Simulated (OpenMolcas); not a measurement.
# Au³⁺ among point charges: CASSCF and CASPT2 levels and susceptibility, part 2 of 2

Aim: the splitting of the states of Au³⁺ in the field of 5 point charges, its lowest levels with spin-orbit coupling and its magnetic susceptibility.

OpenMolcas 26.06; ANO-RCC-VDZP, DKH2, active space 8 electrons in 5 orbitals (5d), orbitals: per spin and parity. Surroundings: 5 point charges of -2 e arranged as a square pyramid (C4v), 1.79 Å from the ion, with the axial distance 1.808 Å. Earlier steps stand in the parts before.

### Step 6. CASPT2: IPEA 0.25, imaginary shift 0.1 (closed shells correlated: 4f 5s 5p)

The input, a.inp:

```
>>> COPY JOB001 $Project.JobIph
&CASPT2
Multistate=10 1 2 3 4 5 6 7 8 9 10
NoMult
Frozen=23
IPEA=0.25
Imaginary=0.1
MaxIter=60
WThr=0.0 0.3 0.05
PrWF=0.5
NoMix
>>> COPY JOB002 $Project.JobIph
&CASPT2
Multistate=15 1 2 3 4 5 6 7 8 9 10 11 12 13 14 15
NoMult
Frozen=23
IPEA=0.25
Imaginary=0.1
MaxIter=60
WThr=0.0 0.3 0.05
PrWF=0.5
NoMix
```

Standard output:

```text
Orbital specifications:
      -----------------------

      Symmetry species                           1
                                                 a
      Frozen orbitals                           23
      Inactive orbitals                         11
      Active orbitals                            5
      Secondary orbitals                        20
      Deleted orbitals                           0
      Number of basis functions                 59
Type of calculation                        SS-CASPT2
      Fock operator                              state-specific
      IPEA shift                                 0.25
      Real shift                                 0.00
      Imaginary shift                            0.10
      The input orbitals will be transformed to quasi-canonical
Reference energy:      -19000.6076559736
      E2 (Non-variational):      -0.3254369171
      Shift correction:          -0.0003179710
      E2 (Variational):          -0.3257548881
      Total energy:          -19000.9334108617
      Residual norm:              0.0000001051
      Reference weight:           0.92535
      Contributions to the CASPT2 correlation energy
      Active & Virtual Only:         -0.1574201649
      One Inactive Excited:          -0.1079903215
      Two Inactive Excited:          -0.0600264307
Reference energy:      -19000.5950389351
      E2 (Non-variational):      -0.3205453568
      Shift correction:          -0.0003040560
      E2 (Variational):          -0.3208494128
      Total energy:          -19000.9158883480
      Residual norm:              0.0000000865
      Reference weight:           0.92720
      Contributions to the CASPT2 correlation energy
      Active & Virtual Only:         -0.1524714866
      One Inactive Excited:          -0.1093147499
      Two Inactive Excited:          -0.0587591202
::    CASPT2 Root  1     Total energy: -19000.93341086
::    CASPT2 Root  2     Total energy: -19000.91588835
::    CASPT2 Root  3     Total energy: -19000.91588835
::    CASPT2 Root  4     Total energy: -19000.88649807
::    CASPT2 Root  5     Total energy: -19000.84589346
::    CASPT2 Root  6     Total energy: -19000.84589345
::    CASPT2 Root  7     Total energy: -19000.81646603
::    CASPT2 Root  8     Total energy: -19000.78887643
::    CASPT2 Root  9     Total energy: -19000.73643331
::    CASPT2 Root 10     Total energy: -19000.73643329
Orbital specifications:
      -----------------------

      Symmetry species                           1
                                                 a
      Frozen orbitals                           23
      Inactive orbitals                         11
      Active orbitals                            5
      Secondary orbitals                        20
      Deleted orbitals                           0
      Number of basis functions                 59
Type of calculation                        SS-CASPT2
      Fock operator                              state-specific
      IPEA shift                                 0.25
      Real shift                                 0.00
      Imaginary shift                            0.10
      The input orbitals will be transformed to quasi-canonical
Reference energy:      -19000.6157731570
      E2 (Non-variational):      -0.3270643407
      Shift correction:          -0.0002924059
      E2 (Variational):          -0.3273567466
      Total energy:          -19000.9431299036
      Residual norm:              0.0000001108
      Reference weight:           0.92694
      Contributions to the CASPT2 correlation energy
      Active & Virtual Only:         -0.1590100136
      One Inactive Excited:          -0.1072074103
      Two Inactive Excited:          -0.0608469168
Reference energy:      -19000.5670375826
      E2 (Non-variational):      -0.3254164512
      Shift correction:          -0.0002953770
      E2 (Variational):          -0.3257118283
      Total energy:          -19000.8927494108
      Residual norm:              0.0000001802
      Reference weight:           0.92652
      Contributions to the CASPT2 correlation energy
      Active & Virtual Only:         -0.1552183910
      One Inactive Excited:          -0.1121900075
      Two Inactive Excited:          -0.0580080527
::    CASPT2 Root  1     Total energy: -19000.94312990
::    CASPT2 Root  2     Total energy: -19000.89274941
::    CASPT2 Root  3     Total energy: -19000.85729330
::    CASPT2 Root  4     Total energy: -19000.86067435
::    CASPT2 Root  5     Total energy: -19000.86067436
::    CASPT2 Root  6     Total energy: -19000.82093484
::    CASPT2 Root  7     Total energy: -19000.79404850
::    CASPT2 Root  8     Total energy: -19000.78871192
::    CASPT2 Root  9     Total energy: -19000.78871194
::    CASPT2 Root 10     Total energy: -19000.73817483
::    CASPT2 Root 11     Total energy: -19000.73562885
::    CASPT2 Root 12     Total energy: -19000.70223482
::    CASPT2 Root 13     Total energy: -19000.70223482
::    CASPT2 Root 14     Total energy: -19000.69678902
::    CASPT2 Root 15     Total energy: -19000.62311554
```

This run: 5.3 s of run time, 1 thread, shared host.

SS-CASPT2: lowest energy less the reference's lowest, -0.3274 hartree; reference weights 0.916 to 0.938.

States without spin-orbit coupling:

| state | degeneracy | E (cm-1) | free-ion L (%) |
| --- | --- | --- | --- |
| singlet | 1 | 0 | G (61) |
| triplet | 1 | 2133 | P (57) |
| triplet | 2 | 5979 | F (92) |
| singlet | 1 | 11057 | G (100) |
| triplet | 1 | 12429 | F (100) |
| singlet | 2 | 18097 | D (57) |
| singlet | 1 | 18839 | D (72) |
| triplet | 2 | 21341 | F (90) |
| singlet | 1 | 26819 | G (52) |
| triplet | 1 | 27800 | F (100) |
| singlet | 1 | 32720 | D (84) |
| triplet | 1 | 33855 | F (57) |
| singlet | 2 | 33891 | G (75) |
| singlet | 1 | 44982 | G (72) |
| triplet | 2 | 45365 | P (81) |
| singlet | 1 | 45541 | G (84) |
| singlet | 2 | 52870 | G (83) |
| singlet | 1 | 54066 | G (82) |
| singlet | 1 | 70235 | S (74) |

With spin-orbit coupling:

```tsv
E (cm-1)	Degeneracy	2S+1	g
0	1	1	
4900	1	3	
6130	1	3	
6730	2	3	0.00 0.00 2.39
11670	1	3	
12660	2	3	0.00 0.00 3.74
13960	1	3	
18100	1	3	
19210	2	3	0.00 0.00 1.53
21620	1	1	
24030	1	3	
25210	2	3	0.00 0.00 3.10
26360	1	3	
26950	1	1	
27560	1	3	
29690	2	3	0.00 0.00 0.05
30260	1	3	
31380	1	3	
38800	2	3	0.00 0.00 3.07
39830	1	1	
41640	1	3	
41680	2	3	0.00 0.00 0.47
42520	1	3	
44500	1	3
```

Powder χT (cm³ K/mol): 0.00 at 2 K, 0.00 at 5 K, 0.00 at 10 K, 0.01 at 20 K, 0.01 at 50 K, 0.03 at 100 K, 0.04 at 150 K, 0.05 at 200 K, 0.07 at 250 K, 0.08 at 300 K.

### Step 7. The methods side by side

A. CASSCF
B. SS-CASPT2, IPEA 0.25, imaginary shift 0.1 (closed shells correlated: 4f 5s 5p)

| method | ground state | first state of that spin (cm-1) | first gap with spin-orbit (cm-1) | χT at 300 K |
| --- | --- | --- | --- | --- |
| A | singlet | singlet 10700 | 4050.3 | 0.09 |
| B | singlet | singlet 11060 | 4896.7 | 0.08 |

### Step 8. Results

What follows sums up all 2 parts.

```
                                            quantity                                                                           value
                                              method  SS-CASPT2, IPEA 0.25, imaginary shift 0.1 (closed shells correlated: 4f 5s 5p)
                              spin-free ground state                                             singlet, 1-fold in its orbital part
first state of the same spin within the active space                                                           singlet at 11100 cm⁻¹
                                        lowest level                                                                          1-fold
                                          next level                                                                     4896.7 cm⁻¹
                                         χT at 300 K                                                                  0.08 cm³ K/mol
                           effective moment at 300 K                                                                         0.81 μB
```

Cost by method:

```
                                                 method  time of its own steps  time with the reference
                                              A. CASSCF                  5.7 s                    5.7 s
B. SS-CASPT2, IPEA 0.25, imaginary shift 0.1, +4f 5s 5p                  5.3 s                     11 s
```

Times are of one thread on a shared host.

The spin-free ground state (singlet) comes to 61 % from free-ion G terms and has less than the highest spin computed. The field of point charges can differ much from that of real complexes. This is an electrostatic model: the charges have no orbitals.

Of two timed runs behind this, the shorter took 5.3 s of wall time and the longer 5.7 s, on one thread (processor not recorded). Launch command: `OMP_NUM_THREADS=1 MOLCAS_MEM=1689 MOLCAS_PROJECT=a pymolcas a.inp > a.log`.
